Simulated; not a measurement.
# Ta3Se2: one candidate structure, part 2 of 2

Aim: relax Ta3Se2 from this start, anti-tetradymite type (R-3m, No. 166), and see where it ends.

DFT PBE, scalar-relativistic, plane waves, PAW. The steps go on from the part before.

## 4. Full relaxation

Input file input.yaml:

```yaml
crystal:
  lattice:
    - [1.6534974761, 0.954647213, 9.9341935136]
    - [-1.6534974761, 0.954647213, 9.9341935136]
    - [0.0, -1.9092944259, 9.9341935136]
  atoms:
    - { symbol: Ta, position: [0.0, 0.0, 0.0] }
    - { symbol: Ta, position: [0.1988562247, 0.1988562247, 0.1988562247] }
    - { symbol: Ta, position: [0.8011437753, 0.8011437753, 0.8011437753] }
    - { symbol: Se, position: [0.397236258, 0.397236258, 0.397236258] }
    - { symbol: Se, position: [0.602763742, 0.602763742, 0.602763742] }
basis:
  ecutwfc: 420
kpoints:
  mp_grid: { grid: [12, 12, 12] }
hamiltonian:
  xc: pbe
scf:
  occupations: { method: gaussian, width: 0.1 }
output:
  forces: true
  stress: true
  eigenvalues: true
relax:
  adjacent_minimum: "off"
  f_tol: 0.01
  max_steps: 80
  cell: { stress_tol: 0.05 }
```

The run is started by

```
$ dft run input.yaml --threads 1 --pin off --max-ram 2560MiB --backend cpu --events-out ev --progress --plain --runs-dir out
```

Output:

```text
Warning: RAYON_NUM_THREADS=1 ignored (pool sized by the plan → 1); use --threads N
basis.fft_grid_basis auto: the FFT boxes are laid along the combinations [[1, 0, -1], [0, 1, -1], [0, 0, 1]] of the cell's own vectors, 3.307, 3.307 and 10.116 Å long. The dense box has 24×24×72 points. Along the cell's own vectors, as sized, it would have 72×72×72, 9.00 times as many. Of the 12 symmetry operations that the crystal satisfies within crystal.symmetry.tolerance (time reversal apart; of a slab, those that keep its plane) the dense box along the cell's own vectors carries 12, and the one as laid loses 8 of those. basis.fft_grid_basis: typed keeps the cell's own vectors: state it where this run's energies or levels are differenced outside the engine with another run's, or held beside a run that keeps those vectors.
Engine: dft, aarch64-unknown-linux-gnu
Pseudopotentials: kind: paw
Pseudopotential: Ta, paw, valence charge 13, recommended cutoff 420 eV (normal), Ta.paw
Pseudopotential: Se, paw, valence charge 16, recommended cutoff 420 eV (normal), Se.paw
Functional definition: PBE
  parameter kappa = 0.804
  parameter beta = 0.06672455060314922
  exchange = pbe_x(kappa = kappa, mu = beta*pi^2/3)
  correlation = pbe_c(beta = beta)
Crystal: 5 atoms, lattice volume = 94.087 Å³
Basis set: ecut = 420 eV, 1863 PW (Γ), FFT grids on a1−a3, a2−a3, a3, exchange–correlation on 48×48×144 points (8 copies of the dense FFT grid, shifted against one another)
Bands: 43, of which v1, the nominal top of the filled ones, is band 36 counted from 1 (35 counted from 0)
Symmetry: 12 space group operations
Space group: R-3m (ITA 166), of the structure as read, at distance tolerance 4.5e-5 Å
k-points: 189 of 1728
Non-local potential: Ta, projectors of the file, l = 0: 3, l = 1: 2, l = 2: 2, l = 3: 1
Non-local potential: Se, projectors of the file, l = 0: 2, l = 1: 2, l = 2: 3, l = 3: 1
PAW form: soft (Blöchl's): semilocal exchange-correlation on the pseudo side does not see the compensation charge
PAW one-centre angular grid: Ta, 590 points (default); XC on 64 Gauss nodes
PAW one-centre angular grid: Se, 590 points (default); XC on 64 Gauss nodes
Initial density: superposition of atomic densities (neutral atoms: chi_scale 0, normalization atom), corrected by the library's trained network
Initial wavefunctions: pseudopotential atomic-orbital guess
Functional: x = pbe(κ = 0.804, μ = 0.2195149727645171), c = pbe(β = 0.06672455060314922)
SCF iter   1: F=—  HF=-40735.059152 eV  |F-HF|=—  |Δ(HF+E_count)|=         —  Δρ=8.72e-3  dr2=3.45e-1  ethr=1.77e-3  ⟨swp⟩=5.4  Hψ=30478  notcnv=0
preconditioner: auto → Kerker (q_TF=auto, 2.603 Å⁻¹)  [metal: Δε(μ)=0.004 eV  Ē_g=6.852 eV  σ=0.100 eV  W_gap=0.02  n_scr=32 (ndim 8)  ℏωp=19.9 eV  f_vac=0.000  D(μ)=4.88/eV (n_scr^D=50)]
SCF iter   2: F=—  HF=-40735.046125 eV  |F-HF|=—  |Δ(HF+E_count)|=   1.30e-2  Δρ=4.88e-3  dr2=1.09e-1  ethr=4.86e-4  ⟨swp⟩=1.0  Hψ=9639  notcnv=0
SCF iter   3: F=—  HF=-40735.040285 eV  |F-HF|=—  |Δ(HF+E_count)|=   5.84e-3  Δρ=7.42e-4  dr2=5.23e-4  ethr=1.53e-4  ⟨swp⟩=1.6  Hψ=7904  notcnv=0
SCF iter   4: F=—  HF=-40735.039995 eV  |F-HF|=—  |Δ(HF+E_count)|=   2.90e-4  Δρ=4.08e-4  dr2=1.48e-4  ethr=7.36e-7  ⟨swp⟩=2.0  Hψ=13905  notcnv=0
SCF iter   5: F=—  HF=-40735.039978 eV  |F-HF|=—  |Δ(HF+E_count)|=   1.70e-5  Δρ=8.25e-5  dr2=8.13e-6  ethr=2.09e-7  ⟨swp⟩=2.0  Hψ=9682  notcnv=0
SCF iter   6: F=—  HF=-40735.039984 eV  |F-HF|=—  |Δ(HF+E_count)|=   6.31e-6  Δρ=2.33e-5  dr2=7.73e-7  ethr=1.15e-8  ⟨swp⟩=2.0  Hψ=13795  notcnv=0  defer=2
SCF iter   7: F=-40735.039984 eV  HF=-40735.039985 eV  |F-HF|=1.65e-8  |Δ(HF+E_count)|=   5.57e-8  Δρ=5.21e-6  dr2=4.48e-8  ethr=1.41e-10  ⟨swp⟩=8.9  Hψ=35376  notcnv=0
SCF 1 converged in 7 iterations: F = -40735.039984 eV  dr2 = 4.48e-8
relax step   1: F+E_penalty+E_count = -40735.03998449 eV  Δ(F+E_penalty+E_count) = +0.000e0 eV  max|allowed force component| = 1.056e-1 eV/Å  Δτ_max = 0.0000 Å  P = -0.427 GPa  Ω = 94.087 Å³  (7 SCF iters, dr2 threshold 1.00e-7 eV, accepted)
Crystal: 5 atoms, lattice volume = 94.097 Å³
Basis set: ecut = 420 eV, 1887 PW (Γ), FFT grids on a1−a3, a2−a3, a3, exchange–correlation on 48×48×144 points (8 copies of the dense FFT grid, shifted against one another)
Initial density: handed on by an earlier stage of this run
Initial wavefunctions: those handed on with the density
iter 1 solved again at ethr=3.15e-4 eV; its pass at ethr=3.10e-3 eV (dr2=2.23e-1 eV) is discarded
SCF iter   1: F=—  HF=-40735.052841 eV  |F-HF|=—  |Δ(HF+E_count)|=         —  Δρ=4.71e-3  dr2=2.23e-1  ethr=3.15e-4  ⟨swp⟩=1.0  Hψ=36072  notcnv=0
preconditioner: auto → Kerker (q_TF=auto, 2.603 Å⁻¹)  [metal: Δε(μ)=0.006 eV  Ē_g=6.885 eV  σ=0.100 eV  W_gap=0.03  n_scr=32 (ndim 8)  ℏωp=19.9 eV  f_vac=0.000  D(μ)=4.41/eV (n_scr^D=44)]
SCF iter   2: F=—  HF=-40735.044922 eV  |F-HF|=—  |Δ(HF+E_count)|=   7.92e-3  Δρ=2.47e-3  dr2=7.38e-2  ethr=3.14e-4  ⟨swp⟩=1.0  Hψ=8127  notcnv=0
SCF iter   3: F=—  HF=-40735.041224 eV  |F-HF|=—  |Δ(HF+E_count)|=   3.70e-3  Δρ=4.83e-4  dr2=6.45e-4  ethr=1.04e-4  ⟨swp⟩=1.1  Hψ=8139  notcnv=0
SCF iter   4: F=—  HF=-40735.041052 eV  |F-HF|=—  |Δ(HF+E_count)|=   1.72e-4  Δρ=2.48e-4  dr2=1.77e-4  ethr=9.09e-7  ⟨swp⟩=2.0  Hψ=14152  notcnv=0
SCF iter   5: F=—  HF=-40735.041002 eV  |F-HF|=—  |Δ(HF+E_count)|=   5.03e-5  Δρ=8.79e-5  dr2=1.08e-5  ethr=2.49e-7  ⟨swp⟩=2.0  Hψ=13879  notcnv=0
SCF iter   6: F=—  HF=-40735.040998 eV  |F-HF|=—  |Δ(HF+E_count)|=   3.33e-6  Δρ=3.18e-5  dr2=1.59e-6  ethr=1.52e-8  ⟨swp⟩=2.0  Hψ=14305  notcnv=0
SCF iter   7: F=-40735.040998 eV  HF=-40735.040998 eV  |F-HF|=3.74e-8  |Δ(HF+E_count)|=   1.08e-7  Δρ=6.46e-6  dr2=5.12e-8  ethr=7.04e-10  ⟨swp⟩=5.9  Hψ=34441  notcnv=0
SCF 2 converged in 7 iterations: F = -40735.040998 eV  dr2 = 5.12e-8
relax step   2: F+E_penalty+E_count = -40735.04099820 eV  Δ(F+E_penalty+E_count) = -1.014e-3 eV  max|allowed force component| = 9.217e-2 eV/Å  Δτ_max = 0.0172 Å  P = +0.061 GPa  Ω = 94.097 Å³  energy of the carried Pulay correction = -2.409e-6 eV  (7 SCF iters, dr2 threshold 5.00e-7 eV, accepted)
Crystal: 5 atoms, lattice volume = 93.899 Å³
iter 1 solved again at ethr=1.20e-5 eV; its pass at ethr=3.10e-3 eV (dr2=8.53e-3 eV) is discarded
SCF iter   1: F=—  HF=-40735.044460 eV  |F-HF|=—  |Δ(HF+E_count)|=         —  Δρ=1.32e-3  dr2=8.67e-3  ethr=1.20e-5  ⟨swp⟩=2.1  Hψ=35335  notcnv=0
preconditioner: auto → Kerker (q_TF=auto, 2.604 Å⁻¹)  [metal: Δε(μ)=0.002 eV  Ē_g=6.884 eV  σ=0.100 eV  W_gap=0.01  n_scr=32 (ndim 8)  ℏωp=19.9 eV  f_vac=0.000  D(μ)=5.19/eV (n_scr^D=50)]
SCF iter   2: F=—  HF=-40735.043970 eV  |F-HF|=—  |Δ(HF+E_count)|=   4.90e-4  Δρ=7.17e-4  dr2=2.83e-3  ethr=1.20e-5  ⟨swp⟩=1.0  Hψ=8127  notcnv=0
SCF iter   3: F=—  HF=-40735.043725 eV  |F-HF|=—  |Δ(HF+E_count)|=   2.44e-4  Δρ=1.16e-4  dr2=2.44e-5  ethr=3.98e-6  ⟨swp⟩=1.2  Hψ=8164  notcnv=0
SCF iter   4: F=—  HF=-40735.043723 eV  |F-HF|=—  |Δ(HF+E_count)|=   2.68e-6  Δρ=3.49e-5  dr2=1.78e-6  ethr=3.43e-8  ⟨swp⟩=2.0  Hψ=14344  notcnv=0
iter 5 did not close the SCF: its close was put off for the readings that it lacked (scf_convergence_deferred on its scf_iter line)
SCF iter   5: F=-40735.043721 eV  HF=-40735.043721 eV  |F-HF|=3.86e-8  |Δ(HF+E_count)|=   1.61e-6  Δρ=1.74e-5  dr2=3.26e-7  ethr=2.51e-9  ⟨swp⟩=2.0  Hψ=14275  notcnv=0
SCF iter   6: F=-40735.043721 eV  HF=-40735.043721 eV  |F-HF|=4.75e-9  |Δ(HF+E_count)|=   4.67e-8  Δρ=5.33e-6  dr2=2.98e-8  ethr=4.59e-10  ⟨swp⟩=2.9  Hψ=29026  notcnv=0
SCF 3 converged in 6 iterations: F = -40735.043721 eV  dr2 = 2.98e-8
relax step   3: F+E_penalty+E_count = -40735.04372116 eV  Δ(F+E_penalty+E_count) = -2.723e-3 eV  max|allowed force component| = 3.909e-2 eV/Å  Δτ_max = 0.0062 Å  P = +0.249 GPa  Ω = 93.899 Å³  energy of the carried Pulay correction = +4.429e-5 eV  (6 SCF iters, dr2 threshold 5.00e-7 eV, accepted)
[... 11 lines left out ...]
relax step   4: F+E_penalty+E_count = -40735.04385243 eV  Δ(F+E_penalty+E_count) = -1.313e-4 eV  max|allowed force component| = 9.723e-3 eV/Å  Δτ_max = 0.0026 Å  P = -0.110 GPa  Ω = 94.139 Å³  energy of the carried Pulay correction = -1.218e-5 eV  (6 SCF iters, dr2 threshold 2.62e-7 eV, accepted)
[... 11 lines left out ...]
relax step   5: F+E_penalty+E_count = -40735.04389601 eV  Δ(F+E_penalty+E_count) = -4.359e-5 eV  max|allowed force component| = 1.040e-2 eV/Å  Δτ_max = 0.0008 Å  P = +0.008 GPa  Ω = 94.061 Å³  energy of the carried Pulay correction = +6.198e-6 eV  (6 SCF iters, dr2 threshold 3.67e-8 eV, accepted)
[... 11 lines left out ...]
relax step   6: F+E_penalty+E_count = -40735.04389685 eV  Δ(F+E_penalty+E_count) = -8.338e-7 eV  max|allowed force component| = 6.432e-4 eV/Å  Δτ_max = 0.0005 Å  P = +0.001 GPa  Ω = 94.079 Å³  energy of the carried Pulay correction = +1.825e-6 eV  (6 SCF iters, dr2 threshold 6.76e-9 eV, accepted)
Initial wavefunctions: pseudopotential atomic-orbital guess (no wavefunctions were taken with the density)
iter 1 solved again at ethr=1.92e-8 eV; its pass at ethr=3.10e-3 eV (dr2=1.36e-5 eV) is discarded
SCF iter   1: F=—  HF=-40735.043771 eV  |F-HF|=—  |Δ(HF+E_count)|=         —  Δρ=1.78e-4  dr2=6.23e-7  ethr=1.92e-8  ⟨swp⟩=3.1  Hψ=54183  notcnv=0
preconditioner: auto → Kerker (q_TF=auto, 2.603 Å⁻¹)  [metal: Δε(μ)=0.007 eV  Ē_g=6.878 eV  σ=0.100 eV  W_gap=0.04  n_scr=32 (ndim 8)  ℏωp=19.9 eV  f_vac=0.000  D(μ)=5.11/eV (n_scr^D=50)]
SCF iter   2: F=—  HF=-40735.043865 eV  |F-HF|=—  |Δ(HF+E_count)|=   9.37e-5  Δρ=9.06e-5  dr2=1.61e-7  ethr=8.78e-10  ⟨swp⟩=1.0  Hψ=8137  notcnv=0
SCF iter   3: F=—  HF=-40735.043896 eV  |F-HF|=—  |Δ(HF+E_count)|=   3.12e-5  Δρ=3.53e-7  dr2=5.39e-11  ethr=2.26e-10  ⟨swp⟩=1.5  Hψ=8332  notcnv=0
iter 4 did not close the SCF: its close was put off for the readings that it lacked (scf_convergence_deferred on its scf_iter line)
SCF iter   4: F=-40735.043896 eV  HF=-40735.043896 eV  |F-HF|=1.46e-11  |Δ(HF+E_count)|=  2.47e-10  Δρ=1.83e-7  dr2=2.27e-11  ethr=1.00e-12  ⟨swp⟩=2.0  Hψ=14367  notcnv=0
iter 5 did not close the SCF: its close was put off for the readings that it lacked (scf_convergence_deferred on its scf_iter line)
SCF iter   5: F=-40735.043896 eV  HF=-40735.043896 eV  |F-HF|=7.28e-12  |Δ(HF+E_count)|=    0.00e0  Δρ=7.93e-8  dr2=5.67e-12  ethr=1.00e-12  ⟨swp⟩=1.0  Hψ=8127  notcnv=0
iter 6 did not close the SCF: its close was put off for the readings that it lacked (scf_convergence_deferred on its scf_iter line)
SCF iter   6: F=-40735.043896 eV  HF=-40735.043896 eV  |F-HF|=7.28e-12  |Δ(HF+E_count)|=  1.46e-11  Δρ=1.30e-8  dr2=5.87e-13  ethr=1.00e-12  ⟨swp⟩=1.0  Hψ=8127  notcnv=0
iter 7 did not close the SCF: its close was put off for the readings that it lacked (scf_convergence_deferred on its scf_iter line)
SCF iter   7: F=-40735.043896 eV  HF=-40735.043896 eV  |F-HF|=0.00e0  |Δ(HF+E_count)|=  1.46e-11  Δρ=2.80e-9  dr2=2.56e-14  ethr=1.00e-12  ⟨swp⟩=1.0  Hψ=8127  notcnv=0
SCF iter   8: F=-40735.043896 eV  HF=-40735.043896 eV  |F-HF|=0.00e0  |Δ(HF+E_count)|=    0.00e0  Δρ=6.79e-10  dr2=5.31e-16  ethr=1.00e-12  ⟨swp⟩=1.3  Hψ=17243  notcnv=0
SCF 7 converged in 8 iterations: F = -40735.043896 eV  dr2 = 5.31e-16
relax step   7: F+E_penalty+E_count = -40735.04389587 eV  Δ(F+E_penalty+E_count) = +9.742e-7 eV  max|allowed force component| = 6.417e-4 eV/Å  Δτ_max = 0.0000 Å  P = +0.001 GPa  Ω = 94.079 Å³  stress off target by 9.52e-4 GPa  SCF on the basis re-selected at this cell (its energy is not comparable with the rows above)  (8 SCF iters)
basis re-selected at this cell: Δ(F+E_penalty+E_count) = +9.742e-7 eV, ΔP = +0.000 GPa vs the last step (what re-selecting the basis moved, of the pressure what is left beyond the Pulay correction that the steps carried, after the strain that the cell walked since its last selection, with what the two solves' SCF thresholds leave and, on support functions, any second-order correction that the steps lacked; it is no measure of the basis error at this ecutwfc). This SCF's stress stands 9.52e-4 GPa from its target on what of the cell is left free (relax.cell.stress_tol is 5.00e-2 GPa) and its largest allowed force component is 6.42e-4 eV/Å (relax.f_tol is 1.00e-2 eV/Å): within both
SCF converged after 8 iterations
Free energy (F): -40735.043896 eV
Harris-Foulkes:  -40735.043896 eV  (|F-HF|=0.00e0)
Internal energy: -40735.018361 eV  (E = F + TS)
E sigma→0 (E₀):  -40735.031128 eV
Entropy (-TS):   -0.025535 eV (-5.107 meV/atom)
Fermi energy:    16.481615 eV
--- Per-component energies (eV) ---
  E_band       = -968.292512
  E_kinetic    = 1337.184995
  E_local      = -6012.445164  (includes V_loc(G=0)·N_el)
  E_nonlocal   = -1145.994842
  E_hartree    = 2782.225990
  E_xc         = -864.388425
  E_vxc        = -809.633029  (∫ρ·V_xc dr)
  E_paw        = -29013.064906  (= ΣΔE_a)
  E_vpaw       = 98.144226  (= ΣTr[D̂ρ^β])
  E_aug_tail   = -0.000678  (compensation charges beyond the density's cutoff)
  E_ewald      = -7818.535332
  E_smearing   = -0.025535  (= −TS)
  E_closure    = 0.000000  (closes the sum)
  Σ components = -40735.043896   (vs F -40735.043896, Δ=0.00e0)
--- Forces (eV/Å), atoms counted from 1 ---
  atom   1  Ta    -0.00000000     0.00000000     0.00000000
  atom   2  Ta     0.00000000     0.00000000     0.00064166
  atom   3  Ta    -0.00000000    -0.00000000    -0.00064166
  atom   4  Se    -0.00000000     0.00000000     0.00002595
  atom   5  Se     0.00000000    -0.00000000    -0.00002595
  max |Σ_I F_I| component: 5.78e-19 eV/Å
--- Stress (GPa, compression-positive) ---
        0.000952       0.000000       0.000000
        0.000000       0.000952       0.000000
        0.000000       0.000000       0.000099
  P = ⅓ Tr σ = 0.0007 GPa (0.007 kbar)
--- Band table (eV; the first three rows and the last of 189) ---
  k-point 0: bands = ["-52.0956", "-51.4019", "-51.2566", "-32.1799", "-32.1798", "-32.1719", "-32.1719", "-32.1719", "-32.1719", "-32.1341", "-32.1341", "-32.1341", "-32.1341", "-18.7077", "-18.4415", "-18.4415", "-18.3223", "-17.8789", "-17.8789", "-17.5689", "-17.5689", "-17.4996", "0.7599", "1.3967", "8.1230", "10.6930", "11.5601", "13.7029", "13.8911", "13.8911", "15.3414", "15.3414", "15.5585", "15.7252", "15.7252", "16.3277", "16.3277", "16.9658", "16.9658", "18.4678", "19.0975", "19.0975", "19.6164"]
  k-point 1: bands = ["-52.0946", "-51.3988", "-51.2578", "-32.1797", "-32.1797", "-32.1720", "-32.1720", "-32.1720", "-32.1719", "-32.1341", "-32.1341", "-32.1338", "-32.1338", "-18.7040", "-18.4614", "-18.4461", "-18.3185", "-17.9169", "-17.8891", "-17.5799", "-17.5679", "-17.4870", "0.8586", "1.4568", "8.2896", "10.7026", "11.7076", "13.4471", "13.8523", "13.9079", "14.5741", "15.1251", "15.5902", "15.8324", "15.8521", "16.0075", "16.2520", "17.2017", "17.3791", "18.3970", "18.8455", "19.0554", "19.1068"]
  k-point 2: bands = ["-52.0921", "-51.3899", "-51.2616", "-32.1794", "-32.1793", "-32.1724", "-32.1722", "-32.1721", "-32.1720", "-32.1341", "-32.1341", "-32.1331", "-32.1331", "-18.6937", "-18.5154", "-18.4588", "-18.3105", "-18.0078", "-17.9159", "-17.6068", "-17.5660", "-17.4660", "1.1423", "1.6301", "8.7669", "10.6911", "12.0044", "12.8251", "13.2532", "13.8604", "13.9051", "14.6164", "15.2741", "15.6493", "16.1280", "16.1515", "16.5522", "17.2302", "17.7096", "17.9529", "18.4677", "18.5070", "18.7662"]
  k-point 188: bands = ["-52.0956", "-51.4019", "-51.2566", "-32.1799", "-32.1798", "-32.1719", "-32.1719", "-32.1719", "-32.1719", "-32.1341", "-32.1341", "-32.1341", "-32.1341", "-18.7079", "-18.4415", "-18.4415", "-18.3219", "-17.8789", "-17.8789", "-17.5689", "-17.5689", "-17.4997", "0.8016", "1.3392", "8.7209", "9.3204", "12.6495", "13.7792", "13.9981", "13.9981", "14.8562", "14.8562", "15.2231", "15.8262", "15.8262", "16.9959", "16.9959", "17.0609", "17.0609", "18.4535", "18.5171", "18.5171", "19.0418"]
--- Relaxed structure (6 steps of the walk, 6 accepted, 1 SCFs on fresh bases) ---
  F+E_penalty+E_count = -40735.04389587 eV   max|allowed force component| = 6.417e-4 eV/Å   (the final SCF, on the basis selected at the relaxed cell)
  cell:  # Å, volume = 94.0794 Å³
    - [1.6585116168913376, 0.9575421284828997, 9.873403688170173]
    - [-1.6585116168913376, 0.9575421284828997, 9.873403688170173]
    - [9.711730431144382e-34, -1.9150842569161048, 9.873403688174994]
  atoms:
    - { symbol: Ta, position: [-5.093126212241896e-21, -5.093126212241872e-21, -5.093126212561054e-21] }
    - { symbol: Ta, position: [0.19886038520129107, 0.19886038520129107, 0.1988603852012911] }
    - { symbol: Ta, position: [0.801139614798709, 0.801139614798709, 0.801139614798709] }
    - { symbol: Se, position: [0.396747720855901, 0.396747720855901, 0.396747720855901] }
    - { symbol: Se, position: [0.6032522791440992, 0.6032522791440992, 0.6032522791440992] }
```

It took 4 min on 1 thread of Arm Neoverse V2, shared host; peak memory 0.76 GiB.

The steps of the relaxation:

| step | E - E(step 1) (eV/cell) | largest force component (eV/Å) | pressure (GPa) | volume (Å³) |
| --- | --- | --- | --- | --- |
| 1 | 0.0000 | 0.1056 | -0.43 | 94.09 |
| 2 | -0.0010 | 0.0922 | 0.06 | 94.10 |
| 3 | -0.0037 | 0.0391 | 0.25 | 93.90 |
| 4 | -0.0039 | 0.0097 | -0.11 | 94.14 |
| 5 | -0.0039 | 0.0104 | 0.01 | 94.06 |
| 6 | -0.0039 | 0.0006 | 0.00 | 94.08 |
| 7 | -0.0039 | 0.0006 | 0.00 | 94.08 |

Step 1 is the start. Step 7 repeats the geometry before it on a plane-wave basis chosen anew for that cell, so its energy need not be comparable with the rows above.

Lengths and angles in the start's conventional setting:

|  | before | after | change |
| --- | --- | --- | --- |
| a (Å) | 3.307 | 3.317 | +0.3 % |
| b (Å) | 3.307 | 3.317 | +0.3 % |
| c (Å) | 29.803 | 29.620 | -0.6 % |
| volume (Å³/atom) | 18.82 | 18.82 | 0.0 % |
| shortest distance (Å) | 2.697 | 2.682 | -0.5 % |
| space group (0.01 Å) | R-3m | R-3m | same |

The run keeps the 12 symmetry operations of the start, so it could not have lowered the symmetry.

## 5. Results

What follows sums up all 2 parts. Changes of volume or cell count from the first structure of part 1.

Formation energies count from the elements, computed with the same settings in runs not shown here.

| quantity | value |
| --- | --- |
| cell (conventional) | a = 3.317 Å, b = 3.317 Å, c = 29.620 Å, α = 90.00°, β = 90.00°, γ = 120.00° |
| space group | R-3m (No. 166) |
| volume | 18.82 Å³/atom |
| gap on the mesh | none (metal) |
| formation energy from the elements | -0.024 eV/atom |

In words: The space group stayed R-3m, and from the first guess the volume went from 20.75 to 18.82 Å³/atom. With -0.02 eV/atom it lies under the elements, which doesn't yet make it stable against other compounds of them. The runs treat Ta without spin-orbit coupling. Spin polarisation is off in the runs that give these values; a magnetic solution could lie lower.
